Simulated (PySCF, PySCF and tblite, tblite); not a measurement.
# C5H10O2S: telling isomers apart by computed NMR, part 2 of 4

PySCF and tblite. Atoms count from 0. Earlier steps stand in the parts before.

## 6. Shieldings, isomer A, conformer 3: PBE0/pcSseg-1

The job: settings as JSON, then the geometry in Å.

```
{"job": {"xc": "PBE0", "basis": "pcSseg-1", "kind": "nmr", "pop": false}, "charge": 0, "multiplicity": 1}
O      1.091728     0.440705     2.017887
S      1.386451     1.057840     0.713329
C      1.522911    -0.341580    -0.483128
C      0.440612    -1.381466    -0.232994
C     -0.961878    -0.780117     0.006390
O     -1.298244    -0.742030     1.365170
C     -1.078448     0.607578    -0.654432
C     -0.248178     1.659832     0.067801
H      1.464903     0.104701    -1.473302
H      2.512667    -0.776626    -0.350105
H      0.702269    -1.962531     0.653648
H      0.411533    -2.066351    -1.082892
H     -1.711860    -1.438825    -0.448677
H     -0.548525    -0.343224     1.851916
H     -0.781754     0.523346    -1.701267
H     -2.125072     0.917351    -0.629176
H     -0.767642     2.026355     0.952475
H     -0.020231     2.501360    -0.584299
```

The program printed:

```text
coarse grid: 15432 points
cycle   1  E = -744.2878155291  dE =  1.377e+00  |g| = 1.020e+00  |ddm| = 3.923e+00
cycle   2  E = -743.6703336211  dE =  6.175e-01  |g| = 2.027e+00  |ddm| = 3.468e+00
cycle   3  E = -744.4631966389  dE = -7.929e-01  |g| = 3.151e-01  |ddm| = 2.883e+00
cycle   4  E = -744.4823037397  dE = -1.911e-02  |g| = 1.132e-01  |ddm| = 3.861e-01
cycle   5  E = -744.4846389577  dE = -2.335e-03  |g| = 2.261e-02  |ddm| = 1.105e-01
cycle   6  E = -744.4847359980  dE = -9.704e-05  |g| = 7.827e-03  |ddm| = 2.771e-02
cycle   7  E = -744.4847487866  dE = -1.279e-05  |g| = 1.670e-03  |ddm| = 8.151e-03
cycle   8  E = -744.4847494124  dE = -6.257e-07  |g| = 3.519e-04  |ddm| = 2.263e-03
final grid: 143928 points
cycle   9  E = -744.5579855473  dE = -6.235e-05  |g| = 1.297e-02  |ddm| = 4.733e-02
cycle  10  E = -744.5579235878  dE =  6.196e-05  |g| = 2.148e-02  |ddm| = 3.230e-02
cycle  11  E = -744.5580208194  dE = -9.723e-05  |g| = 2.667e-03  |ddm| = 2.230e-02
cycle  12  E = -744.5580221702  dE = -1.351e-06  |g| = 5.349e-04  |ddm| = 2.733e-03
cycle  13  E = -744.5580222223  dE = -5.208e-08  |g| = 1.498e-04  |ddm| = 6.182e-04
cycle  14  E = -744.5580222259  dE = -3.648e-09  |g| = 5.699e-05  |ddm| = 1.793e-04
cycle  15  E = -744.5580222266  dE = -6.667e-10  |g| = 9.489e-06  |ddm| = 6.541e-05
converged SCF energy = -744.5580222266

GIAO shielding tensors (ppm)
atom      isotropic    diamagn.    paramagn.     s11        s22        s33       span
  0 O      301.756     400.012     -98.255    116.936    301.959    486.375    369.439
  1 S      223.333    1051.999    -828.666     48.911    114.465    506.622    457.711
  2 C      139.322     254.918    -115.596    115.434    134.463    168.070     52.637
  3 C      158.768     247.347     -88.579    133.651    155.773    186.879     53.228
  4 C      121.596     243.082    -121.486     95.823    108.359    160.606     64.783
  5 O      255.446     392.578    -137.132    216.700    251.820    297.818     81.118
  6 C      158.166     248.578     -90.411    151.082    153.181    170.236     19.154
  7 C      135.494     252.950    -117.456     98.208    129.890    178.382     80.174
  8 H       29.949      31.899      -1.950     26.333     27.729     35.786      9.453
  9 H       28.594      29.862      -1.268     24.373     26.793     34.617     10.245
 10 H       29.136      30.336      -1.200     26.216     26.845     34.347      8.131
 11 H       29.420      29.977      -0.557     24.209     27.811     36.241     12.031
 12 H       27.544      30.320      -2.776     23.980     25.807     32.844      8.864
 13 H       27.041      31.859      -4.819     14.886     25.142     41.094     26.208
 14 H       30.323      31.715      -1.392     27.084     27.351     36.535      9.451
 15 H       29.275      29.920      -0.645     24.710     26.902     36.214     11.504
 16 H       28.695      30.171      -1.477     25.535     27.057     33.494      7.959
 17 H       29.120      29.844      -0.725     24.612     27.723     35.024     10.412
```

Run time: 52 s. Hardware: 1 thread of Arm Neoverse N1, shared host; peak memory 0.9 GiB.

Key values: HOMO -6.99 eV, LUMO 0.68 eV; dipole 4.64 D.

## 7. Shieldings, isomer A, conformer 4: PBE0/pcSseg-1

The job: settings as JSON, then the geometry in Å.

```
{"job": {"xc": "PBE0", "basis": "pcSseg-1", "kind": "nmr", "pop": false}, "charge": 0, "multiplicity": 1}
O     -3.151586    -0.031697     0.089697
S     -1.850681    -0.014506     0.759871
C     -0.833844    -1.325453    -0.062793
C      0.601911    -1.225015     0.415132
C      1.275517     0.065092    -0.075860
O      1.292969     0.142656    -1.485699
C      0.553238     1.310857     0.445978
C     -0.890882     1.364690    -0.012182
H     -1.278795    -2.282280     0.207054
H     -0.919249    -1.180602    -1.138687
H      1.171979    -2.086274     0.052056
H      0.629464    -1.244946     1.506273
H      2.310891     0.081640     0.306169
H      1.740818    -0.632739    -1.839115
H      0.599668     1.317059     1.536407
H      1.083046     2.189657     0.072965
H     -0.972748     1.267996    -1.092803
H     -1.370475     2.290183     0.303880
```

The program printed:

```text
coarse grid: 15432 points
cycle   1  E = -744.2746265828  dE =  1.384e+00  |g| = 1.044e+00  |ddm| = 3.920e+00
cycle   2  E = -743.5307990390  dE =  7.438e-01  |g| = 2.171e+00  |ddm| = 4.394e+00
cycle   3  E = -744.4549119752  dE = -9.241e-01  |g| = 3.553e-01  |ddm| = 3.765e+00
cycle   4  E = -744.4798018739  dE = -2.489e-02  |g| = 1.214e-01  |ddm| = 4.736e-01
cycle   5  E = -744.4825761095  dE = -2.774e-03  |g| = 2.279e-02  |ddm| = 1.298e-01
cycle   6  E = -744.4826810781  dE = -1.050e-04  |g| = 8.146e-03  |ddm| = 3.047e-02
cycle   7  E = -744.4826946601  dE = -1.358e-05  |g| = 1.739e-03  |ddm| = 7.759e-03
cycle   8  E = -744.4826953475  dE = -6.874e-07  |g| = 5.099e-04  |ddm| = 3.164e-03
final grid: 143928 points
cycle   9  E = -744.5547209161  dE = -5.148e-05  |g| = 1.282e-02  |ddm| = 4.172e-02
cycle  10  E = -744.5546532899  dE =  6.763e-05  |g| = 2.197e-02  |ddm| = 3.579e-02
cycle  11  E = -744.5547552484  dE = -1.020e-04  |g| = 3.041e-03  |ddm| = 2.601e-02
cycle  12  E = -744.5547569781  dE = -1.730e-06  |g| = 4.183e-04  |ddm| = 3.116e-03
cycle  13  E = -744.5547570104  dE = -3.224e-08  |g| = 1.196e-04  |ddm| = 5.197e-04
cycle  14  E = -744.5547570126  dE = -2.181e-09  |g| = 5.207e-05  |ddm| = 1.405e-04
cycle  15  E = -744.5547570131  dE = -5.616e-10  |g| = 8.638e-06  |ddm| = 6.456e-05
converged SCF energy = -744.5547570131

GIAO shielding tensors (ppm)
atom      isotropic    diamagn.    paramagn.     s11        s22        s33       span
  0 O      266.580     393.635    -127.055     69.555    292.406    437.780    368.225
  1 S      175.629    1050.978    -875.350     -1.448     50.055    478.279    479.727
  2 C      132.405     251.821    -119.416    101.675    119.842    175.697     74.021
  3 C      152.292     249.625     -97.333    137.766    146.515    172.595     34.829
  4 C      119.250     243.359    -124.109     97.611    105.494    154.645     57.033
  5 O      278.023     390.067    -112.044    211.105    273.514    349.450    138.345
  6 C      155.334     247.997     -92.663    144.340    148.103    173.560     29.220
  7 C      131.762     251.540    -119.778     99.898    120.316    175.073     75.175
  8 H       28.941      30.090      -1.149     25.168     27.534     34.121      8.954
  9 H       28.425      31.089      -2.663     25.303     28.758     31.215      5.912
 10 H       29.952      30.710      -0.758     25.032     28.004     36.819     11.787
 11 H       30.099      30.628      -0.529     26.907     28.056     35.334      8.427
 12 H       27.643      30.209      -2.566     23.688     26.271     32.970      9.282
 13 H       31.349      32.251      -0.902     22.649     27.324     44.073     21.424
 14 H       30.244      30.030       0.214     26.798     28.191     35.742      8.944
 15 H       29.474      29.007       0.468     24.467     27.373     36.584     12.117
 16 H       28.304      30.539      -2.235     25.156     28.497     31.261      6.105
 17 H       28.910      29.608      -0.698     25.115     27.516     34.098      8.983
```

Run time: 51 s. Hardware: 1 thread of Arm Neoverse N1, shared host; peak memory 0.88 GiB.

In short: HOMO -6.44 eV, LUMO 0.59 eV; dipole 5.07 D.

## 8. Boltzmann average, isomer A: properties at PBE0/pcSseg-1

The job: settings as JSON, then the geometry in Å.

```
{"job": {"study": "conf", "smiles": "O=[S@]1CC[C@@H](O)CC1", "search": {"seed": 1644, "n_embed": 90, "ff_keep": 18, "window": 2.5, "nmax": 6, "temps": [250, 298.15, 350], "t_ref": 298.15, "order": 0.0005}, "level": {"nmr": {"xc": "PBE0", "basis": "pcSseg-1"}}, "kind": "conf"}, "charge": 0, "multiplicity": 1}
O      2.137346     0.616628    -1.092594
S      2.043115     0.126428     0.283890
C      0.711605     1.142219     1.084151
C     -0.483280     1.233578     0.159318
C     -1.177629    -0.121262    -0.024017
O     -2.360785     0.011114    -0.777213
C     -0.222373    -1.134225    -0.666382
C      0.991934    -1.400781     0.197210
H      0.477640     0.669892     2.035556
H      1.143022     2.126208     1.263525
H     -0.131155     1.590145    -0.814340
H     -1.208100     1.954821     0.544428
H     -1.513763    -0.498144     0.950129
H     -2.129517     0.342104    -1.653287
H     -0.765273    -2.063163    -0.856701
H      0.125427    -0.739349    -1.626660
H      1.617445    -2.179233    -0.237796
H      0.735583    -1.670662     1.219127
```

The program printed:

```text
conformer  sym    E(xTB)   E(DFT)   G(298.15 K)  weight  dipole/D
    1     Cs      0.000    0.200    0.000   0.3765    2.357
    2     C1      1.929    1.188    0.255   0.2449    4.171
    3     C1      1.703    0.000    0.035   0.3551    4.643
    4     C1      2.820    2.573    1.642   0.0236    5.067

mean shielding (ppm) by class
class atoms           250 K   298.15 K      350 K
  0 O  0            303.688     303.22     302.63
  1 S  1            232.498    231.926    231.171
  2 C  2,7          134.925    134.854    134.769
  3 C  3,6          158.708    158.693    158.654
  4 C  4            115.973    115.813    115.673
  5 O  5            258.151    258.625    259.144
  6 H  8,17          29.698     29.696     29.691
  7 H  9,16          28.825     28.825     28.824
  8 H  10,15         29.157     29.148     29.144
  9 H  11,14          29.84     29.853     29.865
 10 H  12            27.993     27.989     27.985
 11 H  13            29.665     29.747     29.836
```

Hardware: 1 thread of Arm Neoverse N1, shared host.

The search (ETKDG, MMFF94s, GFN2-xTB) embedded 90 structures, kept 9 distinct ones after the force field and 6 after xTB; 4 were carried on (window 2.5 kcal/mol at the search's own energies). Energies: PBE0/pcSseg-1 with D3(BJ).

Conformer by conformer (298 K):

```csv
no.,group,mirror pair,ΔE xTB,ΔE DFT,ΔG,weight (%),μ (D),C3–C4–O5–H13 (°),"A, B, C (GHz)"
1,Cs,no,0.00,0.20,0.00,37.6,2.36,62,"3.08, 1.32, 1.16"
2,C1,yes,1.93,1.19,0.26,24.5,4.17,172,"3.10, 1.31, 1.15"
3,C1,yes,1.70,0.00,0.04,35.5,4.64,49,"2.41, 1.66, 1.62"
4,C1,yes,2.82,2.57,1.64,2.4,5.07,-57,"3.16, 1.32, 1.15"
```

Energies in kcal/mol. ΔG holds xTB vibrations and rotation, symmetry numbers and mirror pairs.

Weights (%) by temperature:

```csv
no.,250 K,298 K,350 K
1,40.8,37.6,34.9
3,37.6,35.5,33.2
2,20.3,24.5,28.0
4,1.2,2.4,3.9
```

Other ways of weighting, at the same temperature:

```csv
scheme,1,3,2,4,mean μ (D)
DFT free energy,38,36,24,2,3.68
"DFT energy, symmetry counted",24,66,9,1,4.06
DFT energy alone,38,54,7,1,3.73
"xTB energy, symmetry counted",83,9,6,1,2.73
xTB free energy,83,3,11,2,2.70
lowest conformer only,100,0,0,0,2.36
equal weights,25,25,25,25,4.06
conformers found from three starts alone,0,0,100,0,4.17
```

Shifts against references run at the same level (³³S CS2 504, ¹H TMS 31.72, ¹³C TMS 186.9, ¹⁷O H2O 336.1 ppm of shielding), by class of atoms, at 298 K:

```csv
atoms,environment,no. 1,no. 3,no. 2,average
C4,sp3 CH bonded to O,74.1,65.3,75.2,71.1
"C2, C7",sp3 CH2 bonded to S,53.7,49.5,53.0,52.1
"C3, C6",sp3 CH2 in a ring,28.3,28.5,27.4,28.2
H12,hydrogen on an sp3 CH bonded to O,3.33,4.17,3.65,3.73
"H9, H16",hydrogen on an sp3 CH2 bonded to S,2.78,3.07,2.76,2.89
"H10, H15",hydrogen on an sp3 CH2 in a ring,2.49,2.51,2.83,2.57
"H8, H17",hydrogen on an sp3 CH2 bonded to S,1.92,2.18,1.86,2.02
H13,hydrogen on an alcohol oxygen,0.40,4.68,0.62,1.97
"H11, H14",hydrogen on an sp3 CH2 in a ring,1.99,1.84,1.73,1.86
O5,alcohol oxygen,78.2,80.6,73.6,77.5
O0,S=O oxygen,29.6,34.3,32.3,32.9
S1,sulfoxide sulfur,263,280,268,272
```

Effective distances for nuclear Overhauser effects, ⟨r⁻⁶⟩^(−1/6) over all pairs of two classes (Å): H10···H11 1.98; H8···H9 1.99; H11···H12 2.46; H10···H13 2.63; H12···H13 2.63; H8···H11 2.69; H8···H12 2.73; H9···H10 2.73.

## 9. GFN2-xTB relaxation, isomer B, conformer 1

The job: settings as JSON, then the geometry in Å.

```
{"job": {"xc": "GFN2-xTB", "basis": "xTB", "kind": "relax"}, "charge": 0, "multiplicity": 1}
O      1.036800    -2.589600     1.068200
S      0.313300    -1.267000     1.216700
C     -0.982200    -1.211600    -0.030600
C     -1.594400     0.192000    -0.140000
C     -0.585000     1.215900    -0.619400
C      0.637900     1.315000     0.278700
C      1.379900    -0.004100     0.444900
O      1.866900    -0.478500    -0.799500
H     -0.577600    -1.539800    -0.993600
H     -1.763000    -1.928900     0.272200
H     -1.992300     0.494500     0.841500
H     -2.445700     0.156200    -0.823600
H     -1.075100     2.200200    -0.669000
H     -0.268000     0.966800    -1.651000
H      0.333400     1.708400     1.264400
H      1.324000     2.054400    -0.144000
H      2.243900     0.134600     1.110200
H      2.138200    -1.412200    -0.637700
```

The program printed:

```text
step      E/eV     max force
  0    -739.34156    2.185
  1    -739.46184    1.008
  2    -739.48269    0.379
  3    -739.49538    0.317
  4    -739.50295    0.304
  5    -739.51149    0.349
  6    -739.51637    0.215
  7    -739.51877    0.111
  8    -739.52025    0.115
  9    -739.52221    0.154
 10    -739.52465    0.183
 11    -739.52718    0.137
 12    -739.52928    0.101
 13    -739.53116    0.106
 14    -739.53304    0.140
 15    -739.53492    0.117
 16    -739.53661    0.104
 17    -739.53797    0.082
 18    -739.53912    0.073
 19    -739.54013    0.080
 20    -739.54092    0.084
 21    -739.54148    0.051
 22    -739.54186    0.047
 23    -739.54215    0.043
 24    -739.54238    0.048
 25    -739.54256    0.032
 26    -739.54256    0.032
 27    -739.54264    0.027
 28    -739.54282    0.019
 29    -739.54287    0.022
 30    -739.54301    0.025
 31    -739.54310    0.025
 32    -739.54321    0.029
 33    -739.54331    0.027
 34    -739.54341    0.022
 35    -739.54350    0.023
 36    -739.54360    0.023
 37    -739.54372    0.024
 38    -739.54383    0.024
 39    -739.54394    0.029
 40    -739.54403    0.031
 41    -739.54413    0.025
 42    -739.54420    0.016
 43    -739.54425    0.014
 44    -739.54429    0.017
 45    -739.54433    0.017
 46    -739.54438    0.015
 47    -739.54442    0.011
 48    -739.54444    0.011
 49    -739.54445    0.010
 50    -739.54447    0.010
 51    -739.54448    0.009
 52    -739.54449    0.007
 53    -739.54450    0.005
 54    -739.54451    0.004
 55    -739.54451    0.004
 56    -739.54451    0.005
 57    -739.54451    0.005
 58    -739.54452    0.005
 59    -739.54452    0.003
```

The energy fell by 0.203 eV, and the atoms moved 0.09 Å (root mean square).

GFN2-xTB relaxation, isomer B, conformer 2:

The job: settings as JSON, then the geometry in Å.

```
{"job": {"xc": "GFN2-xTB", "basis": "xTB", "kind": "relax"}, "charge": 0, "multiplicity": 1}
O      1.424000     1.601800     1.192300
S      1.147200     1.379400    -0.276700
C     -0.623100     1.494000    -0.562400
C     -1.438100     0.584200     0.328400
C     -1.129200    -0.898100     0.094800
C      0.338100    -1.224400     0.313700
C      1.278100    -0.414300    -0.582600
O      2.625000    -0.823100    -0.318800
H     -0.912300     2.536000    -0.385900
H     -0.821300     1.275200    -1.617700
H     -2.508400     0.746200     0.156800
H     -1.254900     0.814400     1.392500
H     -1.415000    -1.163200    -0.928200
H     -1.738000    -1.512100     0.752700
H      0.503400    -2.284800     0.136300
H      0.595600    -1.065800     1.385000
H      1.065500    -0.593500    -1.634000
H      2.854700    -0.445600     0.542100
```

The program printed:

```text
step      E/eV     max force
  0    -739.32125    2.338
  1    -739.45389    0.974
  2    -739.47773    0.263
  3    -739.48619    0.198
  4    -739.49125    0.255
  5    -739.49600    0.238
  6    -739.49913    0.147
  7    -739.50178    0.134
  8    -739.50470    0.147
  9    -739.50805    0.209
 10    -739.51098    0.172
 11    -739.51325    0.118
 12    -739.51532    0.116
 13    -739.51743    0.136
 14    -739.51928    0.156
 15    -739.52072    0.111
 16    -739.52190    0.090
 17    -739.52297    0.091
 18    -739.52378    0.066
 19    -739.52422    0.046
 20    -739.52446    0.033
 21    -739.52446    0.033
 22    -739.52456    0.026
 23    -739.52480    0.022
 24    -739.52487    0.022
 25    -739.52507    0.028
 26    -739.52517    0.032
 27    -739.52527    0.022
 28    -739.52535    0.021
 29    -739.52543    0.026
 30    -739.52551    0.037
 31    -739.52560    0.037
 32    -739.52569    0.025
 33    -739.52577    0.024
 34    -739.52583    0.019
 35    -739.52587    0.024
 36    -739.52591    0.016
 37    -739.52593    0.014
 38    -739.52595    0.013
 39    -739.52597    0.017
 40    -739.52601    0.018
 41    -739.52603    0.010
 42    -739.52605    0.009
 43    -739.52606    0.010
 44    -739.52608    0.015
 45    -739.52610    0.013
 46    -739.52612    0.015
 47    -739.52614    0.014
 48    -739.52617    0.013
 49    -739.52619    0.016
 50    -739.52621    0.010
 51    -739.52622    0.010
 52    -739.52623    0.008
 53    -739.52624    0.009
 54    -739.52625    0.008
 55    -739.52625    0.007
 56    -739.52626    0.008
 57    -739.52627    0.010
 58    -739.52629    0.012
 59    -739.52630    0.009
 60    -739.52631    0.007
 61    -739.52631    0.006
 62    -739.52632    0.006
 63    -739.52632    0.006
 64    -739.52632    0.005
 65    -739.52633    0.004
```

Hardware: 1 thread of Arm Neoverse N1, shared host.

The energy fell by 0.205 eV, and the atoms moved 0.08 Å (root mean square).

## 10. GFN2-xTB relaxation, isomer B, conformer 3

The job: settings as JSON, then the geometry in Å.

```
{"job": {"xc": "GFN2-xTB", "basis": "xTB", "kind": "relax"}, "charge": 0, "multiplicity": 1}
O      1.614300    -2.425100    -0.580100
S      0.761200    -1.468500     0.219000
C     -0.790500    -1.231400    -0.640500
C     -1.657400    -0.185700     0.066900
C     -0.900300     1.072000     0.495800
C      0.366700     1.277600    -0.327000
C      1.432400     0.210600    -0.079100
O      2.325500     0.181300    -1.188800
H     -0.583600    -0.934400    -1.675500
H     -1.326500    -2.190000    -0.674100
H     -2.112300    -0.638700     0.969500
H     -2.495300     0.076700    -0.579800
H     -0.649500     1.020200     1.564400
H     -1.555700     1.940500     0.373000
H      0.802500     2.266900    -0.086400
H      0.119700     1.333200    -1.380400
H      2.025400     0.460800     0.813800
H      2.614500    -0.759700    -1.275700
```

The program printed:

```text
step      E/eV     max force
  0    -739.17335    2.135
  1    -739.31106    1.024
  2    -739.33689    0.442
  3    -739.34992    0.374
  4    -739.35972    0.349
  5    -739.37024    0.423
  6    -739.37955    0.319
  7    -739.38573    0.215
  8    -739.38981    0.215
  9    -739.39393    0.236
 10    -739.39938    0.281
 11    -739.40539    0.216
 12    -739.41023    0.171
 13    -739.41358    0.140
 14    -739.41596    0.132
 15    -739.41817    0.134
 16    -739.42052    0.096
 17    -739.42258    0.093
 18    -739.42423    0.098
 19    -739.42554    0.096
 20    -739.42663    0.069
 21    -739.42747    0.057
 22    -739.42810    0.064
 23    -739.42869    0.065
 24    -739.42942    0.066
 25    -739.43029    0.076
 26    -739.43112    0.067
 27    -739.43179    0.062
 28    -739.43237    0.064
 29    -739.43307    0.071
 30    -739.43398    0.075
 31    -739.43497    0.078
 32    -739.43591    0.080
 33    -739.43683    0.076
 34    -739.43770    0.085
 35    -739.43848    0.070
 36    -739.43916    0.058
 37    -739.43980    0.070
 38    -739.44048    0.062
 39    -739.44116    0.065
 40    -739.44175    0.047
 41    -739.44222    0.049
 42    -739.44270    0.059
 43    -739.44329    0.072
 44    -739.44396    0.071
 45    -739.44455    0.049
 46    -739.44500    0.047
 47    -739.44542    0.045
 48    -739.44592    0.060
 49    -739.44651    0.058
 50    -739.44710    0.054
 51    -739.44760    0.048
 52    -739.44803    0.044
 53    -739.44846    0.049
 54    -739.44889    0.052
 55    -739.44931    0.061
 56    -739.44970    0.045
 57    -739.45013    0.037
 58    -739.45013    0.037
 59    -739.45028    0.035
 60    -739.45057    0.028
 61    -739.45068    0.031
 62    -739.45100    0.035
 63    -739.45120    0.032
 64    -739.45139    0.031
 65    -739.45154    0.037
 66    -739.45168    0.028
 67    -739.45178    0.020
 68    -739.45186    0.020
 69    -739.45192    0.024
 70    -739.45201    0.026
 71    -739.45211    0.023
 72    -739.45219    0.027
 73    -739.45227    0.026
 74    -739.45234    0.024
 75    -739.45242    0.023
 76    -739.45251    0.020
 77    -739.45259    0.019
 78    -739.45267    0.020
 79    -739.45276    0.029
 80    -739.45285    0.030
 81    -739.45293    0.018
 82    -739.45300    0.019
 83    -739.45309    0.021
 84    -739.45320    0.030
 85    -739.45331    0.030
 86    -739.45340    0.019
 87    -739.45346    0.018
 88    -739.45351    0.015
 89    -739.45354    0.017
 90    -739.45357    0.010
 91    -739.45359    0.008
 92    -739.45360    0.010
 93    -739.45363    0.011
 94    -739.45365    0.010
 95    -739.45367    0.012
 96    -739.45369    0.011
 97    -739.45371    0.012
 98    -739.45373    0.011
 99    -739.45376    0.017
100    -739.45379    0.018
101    -739.45382    0.012
102    -739.45384    0.009
103    -739.45385    0.009
104    -739.45386    0.009
105    -739.45388    0.010
106    -739.45390    0.011
107    -739.45392    0.010
108    -739.45393    0.009
109    -739.45395    0.010
110    -739.45396    0.008
111    -739.45398    0.009
112    -739.45399    0.009
113    -739.45400    0.008
114    -739.45401    0.010
115    -739.45402    0.009
116    -739.45403    0.007
117    -739.45404    0.005
118    -739.45405    0.006
119    -739.45405    0.006
120    -739.45405    0.004
```

Relaxing gained 0.281 eV and moved the atoms by 0.22 Å on average (rms).

(Continued in part 3 of 4.)
